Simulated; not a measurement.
# Rb atom: energies up the ladder

The task, for Rb atom: energies up the ladder. Spin multiplicity 2.

Computed with an electronic-structure code (the levels named in each step, unless a step's input says otherwise).

## Step 1: The system as given

Coordinates:

```xyz
1

Rb    0.0000    0.0000    0.0000
```

## Step 2: Single point, PBE0/def2-TZVPPD

Input file input.yaml:

```yaml
crystal:
  periodic: [false, false, false]
  atoms:
    - { symbol: Rb, position_ang: [0.0, 0.0, 0.0] }
magnetization:
  spin_polarized: true
  initial_magnetization: 1
basis:
  gaussian: { orbitals: def2-TZVPPD.json }
hamiltonian:
  xc: pbe0
```

The run is started by

```
$ dft run input.yaml --threads 1 --pin off --max-ram 2560MiB --backend cpu --events-out ev --progress --plain --runs-dir out
```

Standard output:

```text
Warning: RAYON_NUM_THREADS=1 ignored (pool sized by the plan → 1); use --threads N
Engine: dft, x86_64-unknown-linux-gnu
Functional definition: PBE0
  parameter a = 0.25
  parameter kappa = 0.804
  parameter beta = 0.06672455060314922
  exchange = (1 - a)*pbe_x(kappa = kappa, mu = beta*pi^2/3) + a*exact_x
  correlation = pbe_c(beta = beta)
243 factors; their error is unknown
mean field evaluation 1: about -655.2443 eV, gradient 7.4e-1 eV
mean field evaluation 2: about -655.2542 eV, gradient 2.3e-1 eV
mean field evaluation 4: about -655.2986 eV, gradient 1.3e-1 eV
mean field evaluation 8: about -655.2987 eV, gradient 1.9e-5 eV
mean field -655.29871698 eV, -24.0817836718 hartree, gradient 1.9e-5 eV, S^2 0.750139; 2 other end points of the search recorded, 0 dependent functions left out
reference -655.29874633 eV, -24.0817847500 hartree; 5, 4 occupied and 35, 36 virtual orbitals, 243 factors
Total energy: -655.29874633 eV, -24.0817847500 hartree
```

Run time: 1.2 s. Hardware: 1 thread of Intel Xeon at 2.70GHz, shared host; peak memory 0.11 GiB.

## Step 3: Single point, PBE/def2-TZVPPD

Changes to input.yaml since step 2:

```diff
@@ -10,2 +10,2 @@
 hamiltonian:
-  xc: pbe0
+  xc: pbe
```

The run is started by

```
$ dft run input.yaml --threads 1 --pin off --max-ram 2560MiB --backend cpu --events-out ev --progress --plain --runs-dir out
```

Standard output:

```text
Warning: RAYON_NUM_THREADS=1 ignored (pool sized by the plan → 1); use --threads N
[... 1 set-up line as earlier in the session ...]
Functional definition: PBE
[... 2 set-up lines as earlier in the session ...]
  exchange = pbe_x(kappa = kappa, mu = beta*pi^2/3)
[... 1 set-up line as earlier in the session ...]
243 factors; their error is unknown
mean field evaluation 1: about -655.3031 eV, gradient 1.0e0 eV
mean field evaluation 2: about -655.3087 eV, gradient 6.0e-1 eV
mean field evaluation 4: about -655.3104 eV, gradient 6.9e-3 eV
mean field evaluation 8: about -655.3104 eV, gradient 4.7e-5 eV
mean field -655.31035234 eV, -24.0822112632 hartree, gradient 4.7e-5 eV, S^2 0.750110; 0 other end points of the search recorded, 0 dependent functions left out
reference -655.31039147 eV, -24.0822127014 hartree; 5, 4 occupied and 35, 36 virtual orbitals, 243 factors
Total energy: -655.31039147 eV, -24.0822127014 hartree
```

Run time: 1.3 s. Hardware: 1 thread of Intel Xeon at 2.70GHz, shared host; peak memory 0.11 GiB.

## Step 4: Single point, r2SCAN/def2-TZVPPD

Changes to input.yaml since step 3:

```diff
@@ -10,2 +10,2 @@
 hamiltonian:
-  xc: pbe
+  xc: r2scan
```

The run is started by

```
$ dft run input.yaml --threads 1 --pin off --max-ram 2560MiB --backend cpu --events-out ev --progress --plain --runs-dir out
```

Standard output:

```text
Warning: RAYON_NUM_THREADS=1 ignored (pool sized by the plan → 1); use --threads N
[... 1 set-up line as earlier in the session ...]
Functional definition: r2SCAN
  parameter k0 = 0.174
  parameter k1 = 0.065
  parameter a1 = 4.9479
  exchange = r2scan_x(k0 = k0, k1 = k1, a1 = a1)
  correlation = r2scan_c
243 factors; their error is unknown
mean field evaluation 1: about -655.6747 eV, gradient 9.9e-1 eV
mean field evaluation 2: about -655.6824 eV, gradient 4.2e-1 eV
mean field evaluation 4: about -655.6831 eV, gradient 2.7e-2 eV
mean field evaluation 8: about -655.6831 eV, gradient 1.6e-5 eV
mean field evaluation 16: about -655.6831 eV, gradient 1.6e-5 eV
mean field -655.68310309 eV, -24.0959096005 hartree, gradient 1.6e-5 eV, S^2 0.750311; 0 other end points of the search recorded, 0 dependent functions left out
reference -655.68314427 eV, -24.0959111139 hartree; 5, 4 occupied and 35, 36 virtual orbitals, 243 factors
Total energy: -655.68314427 eV, -24.0959111139 hartree
```

Wall time 2.1 s (1 thread of Intel Xeon at 2.70GHz, shared host); peak memory 0.16 GiB.

## Step 5: Single point, B3LYP/def2-TZVPPD

Changes to input.yaml since step 4:

```diff
@@ -10,2 +10,2 @@
 hamiltonian:
-  xc: r2scan
+  xc: { name: B3LYP }
```

The run is started by

```
$ dft run input.yaml --threads 1 --pin off --max-ram 2560MiB --backend cpu --events-out ev --progress --plain --runs-dir out
```

Standard output:

```text
Warning: RAYON_NUM_THREADS=1 ignored (pool sized by the plan → 1); use --threads N
[... 1 set-up line as earlier in the session ...]
Functional definition: B3LYP
  parameter a0 = 0.2
  parameter ax = 0.72
  parameter ac = 0.81
  exchange = (1 - a0 - ax)*slater_x + ax*b88_x + a0*exact_x
  correlation = (1 - ac)*vwn_rpa_c + ac*lyp_c
243 factors; their error is unknown
mean field evaluation 1: about -655.7126 eV, gradient 7.7e-1 eV
mean field evaluation 2: about -655.7198 eV, gradient 3.0e-1 eV
mean field evaluation 4: about -655.7554 eV, gradient 1.0e-1 eV
mean field evaluation 8: about -655.7555 eV, gradient 5.4e-5 eV
mean field -655.75547158 eV, -24.0985690934 hartree, gradient 5.8e-6 eV, S^2 0.750046; 0 other end points of the search recorded, 0 dependent functions left out
reference -655.75562688 eV, -24.0985748008 hartree; 5, 4 occupied and 35, 36 virtual orbitals, 243 factors
Total energy: -655.75562688 eV, -24.0985748008 hartree
```

Run time: 1.5 s. Hardware: 1 thread of Intel Xeon at 2.70GHz, shared host; peak memory 0.11 GiB.

## Step 6: Single point, wB97M-V/def2-TZVPPD

Changes to input.yaml since step 5:

```diff
@@ -10,2 +10,2 @@
 hamiltonian:
-  xc: { name: B3LYP }
+  xc: { name: wB97M-V }
```

The run is started by

```
$ dft run input.yaml --threads 1 --pin off --max-ram 2560MiB --backend cpu --events-out ev --progress --plain --runs-dir out
```

Standard output, shortened:

```text
Warning: RAYON_NUM_THREADS=1 ignored (pool sized by the plan → 1); use --threads N
[...]
Functional definition: wB97M-V
[...]
  gx(w, u) = 1 - cx + cx01*u + cx10*w
  gss(w, u) = css00 + css04*u^4 + css10*w + css20*w^2 + css43*w^4*u^3
  gos(w, u) = cos00 + cos10*w + (cos20 + cos21*u)*w^2 + (cos60 + cos61*u)*w^6
[...]
      + integral(e_c_pw_mod_opposite_spin*gos(b97_w_opposite, b97_u_opposite)) + vv10(b, c)
243 factors; their error is unknown
110 factors; integrals over basis functions are off by at most 1.7e-5 eV
[...]
mean field -653.64519625 eV, -24.0210179056 hartree, gradient 6.4e-5 eV, S^2 0.750067; 0 other end points of the search recorded, 0 dependent functions left out
reference -653.64522451 eV, -24.0210189441 hartree; 5, 4 occupied and 35, 36 virtual orbitals, 243 factors
Total energy: -653.64522451 eV, -24.0210189441 hartree
```

Wall time 5.8 s (1 thread of Intel Xeon at 2.70GHz, shared host); peak memory 0.28 GiB.

## Step 7: Single point, B2PLYP/def2-TZVPPD

Changes to input.yaml since step 6:

```diff
@@ -10,2 +10,2 @@
 hamiltonian:
-  xc: { name: wB97M-V }
+  xc: { name: B2PLYP }
```

The run is started by

```
$ dft run input.yaml --threads 1 --pin off --max-ram 2560MiB --backend cpu --events-out ev --progress --plain --runs-dir out
```

Standard output:

```text
Warning: RAYON_NUM_THREADS=1 ignored (pool sized by the plan → 1); use --threads N
[... 1 set-up line as earlier in the session ...]
Functional definition: B2PLYP
  parameter a = 0.53
  parameter c = 0.27
  exchange = (1 - a)*b88_x + a*exact_x
  correlation = (1 - c)*lyp_c + c*(mp2_os + mp2_ss)
250 factors; integrals over basis functions are off by at most 1.6e-4 eV
mean field evaluation 1: about -652.4588 eV, gradient 5.9e-1 eV
mean field evaluation 2: about -652.4582 eV, gradient 5.8e-1 eV
mean field evaluation 4: about -652.4759 eV, gradient 6.2e-2 eV
mean field evaluation 8: about -652.4759 eV, gradient 4.1e-4 eV
mean field evaluation 16: about -651.6467 eV, gradient 3.2e0 eV
mean field -652.47587556 eV, -23.9780461628 hartree, gradient 2.4e-6 eV, S^2 0.750106; 2 other end points of the search recorded, 0 dependent functions left out
reference -652.47597234 eV, -23.9780497195 hartree; 5, 4 occupied and 35, 36 virtual orbitals, 250 factors
second order -3.05203892 eV of doubles, -0.00000000 eV of singles
Total energy: -653.30002285 eV, -24.0083330171 hartree
```

It took 1.6 s on 1 thread of Intel Xeon at 2.70GHz, shared host; peak memory 0.11 GiB.

## Step 8: Single point, LDA/def2-TZVPPD

Changes to input.yaml since step 7:

```diff
@@ -10,2 +10,2 @@
 hamiltonian:
-  xc: { name: B2PLYP }
+  xc: lda
```

The run is started by

```
$ dft run input.yaml --threads 1 --pin off --max-ram 2560MiB --backend cpu --events-out ev --progress --plain --runs-dir out
```

Standard output:

```text
Warning: RAYON_NUM_THREADS=1 ignored (pool sized by the plan → 1); use --threads N
[... 1 set-up line as earlier in the session ...]
Functional definition: SPW92
  exchange = slater_x
  correlation = pw_c
243 factors; their error is unknown
mean field evaluation 1: about -652.7641 eV, gradient 3.6e-1 eV
mean field evaluation 2: about -652.7655 eV, gradient 1.6e-1 eV
mean field evaluation 4: about -652.7650 eV, gradient 3.3e-2 eV
mean field evaluation 8: about -652.7650 eV, gradient 6.7e-6 eV
mean field evaluation 16: about -652.7650 eV, gradient 6.7e-6 eV
mean field -652.76504968 eV, -23.9886731156 hartree, gradient 6.7e-6 eV, S^2 0.750124; 0 other end points of the search recorded, 0 dependent functions left out
reference -652.76507959 eV, -23.9886742147 hartree; 5, 4 occupied and 35, 36 virtual orbitals, 243 factors
Total energy: -652.76507959 eV, -23.9886742147 hartree
```

Run time: 0.73 s. Hardware: 1 thread of Intel Xeon at 2.70GHz, shared host; peak memory 0.099 GiB.

## Step 9: Single point, PBE0/def2-SVPD

Changes to input.yaml since step 8:

```diff
@@ -8,4 +8,4 @@
 basis:
-  gaussian: { orbitals: def2-TZVPPD.json }
+  gaussian: { orbitals: def2-SVPD }
 hamiltonian:
-  xc: lda
+  xc: pbe0
```

The run is started by

```
$ dft run input.yaml --threads 1 --pin off --max-ram 2560MiB --backend cpu --events-out ev --progress --plain --runs-dir out
```

Standard output, shortened:

```text
Warning: RAYON_NUM_THREADS=1 ignored (pool sized by the plan → 1); use --threads N
[... 7 set-up lines as earlier in the session ...]
209 factors; their error is unknown
mean field evaluation 1: about -655.2800 eV, gradient 7.3e-1 eV
mean field evaluation 2: about -655.2896 eV, gradient 2.1e-1 eV
mean field evaluation 4: about -655.2913 eV, gradient 4.6e-2 eV
mean field evaluation 8: about -655.2914 eV, gradient 5.9e-6 eV
mean field -655.29136619 eV, -24.0815135350 hartree, gradient 6.0e-6 eV, S^2 0.750127; 2 other end points of the search recorded, 0 dependent functions left out
reference -655.29139612 eV, -24.0815146350 hartree; 5, 4 occupied and 22, 23 virtual orbitals, 209 factors
Total energy: -655.29139612 eV, -24.0815146350 hartree
```

Wall time 2.6 s (1 thread of Intel Xeon at 2.70GHz, shared host); peak memory 0.12 GiB.

## Step 10: Single point, PBE/def2-SVPD

Changes to input.yaml since step 9:

```diff
@@ -10,2 +10,2 @@
 hamiltonian:
-  xc: pbe0
+  xc: pbe
```

The run is started by

```
$ dft run input.yaml --threads 1 --pin off --max-ram 2560MiB --backend cpu --events-out ev --progress --plain --runs-dir out
```

Standard output, shortened:

```text
Warning: RAYON_NUM_THREADS=1 ignored (pool sized by the plan → 1); use --threads N
[... 6 set-up lines as earlier in the session ...]
209 factors; their error is unknown
mean field evaluation 1: about -655.2982 eV, gradient 9.9e-1 eV
mean field evaluation 2: about -655.3035 eV, gradient 5.5e-1 eV
mean field evaluation 4: about -655.3005 eV, gradient 1.0e-2 eV
mean field evaluation 8: about -655.3005 eV, gradient 3.0e-5 eV
mean field -655.30053810 eV, -24.0818505966 hartree, gradient 2.9e-5 eV, S^2 0.750106; 0 other end points of the search recorded, 0 dependent functions left out
reference -655.30057823 eV, -24.0818520714 hartree; 5, 4 occupied and 22, 23 virtual orbitals, 209 factors
Total energy: -655.30057823 eV, -24.0818520714 hartree
```

Run time: 1.8 s. Hardware: 1 thread of Intel Xeon at 2.70GHz, shared host; peak memory 0.12 GiB.

## Step 11: Total energies

```csv
level,energy (eV),CPU time
PBE0/def2-TZVPPD,-655.2987,1.1 s
PBE/def2-TZVPPD,-655.3104,1.2 s
r2SCAN/def2-TZVPPD,-655.6831,2.1 s
B3LYP/def2-TZVPPD,-655.7556,1.4 s
wB97M-V/def2-TZVPPD,-653.6452,5.7 s
B2PLYP/def2-TZVPPD,-653.3000,1.6 s
LDA/def2-TZVPPD,-652.7651,0.67 s
PBE0/def2-SVPD,-655.2914,1 s
PBE/def2-SVPD,-655.3006,1.8 s
```

## Step 12: Outcome

```
               quantity        value
energy at PBE/def2-SVPD  -655.301 eV
```

In words: These totals serve in differences with atoms or fragments at the same level; alone they don't rank the methods. Heavy atoms carry effective core potentials in def2 sets, and spin-orbit coupling is left out.
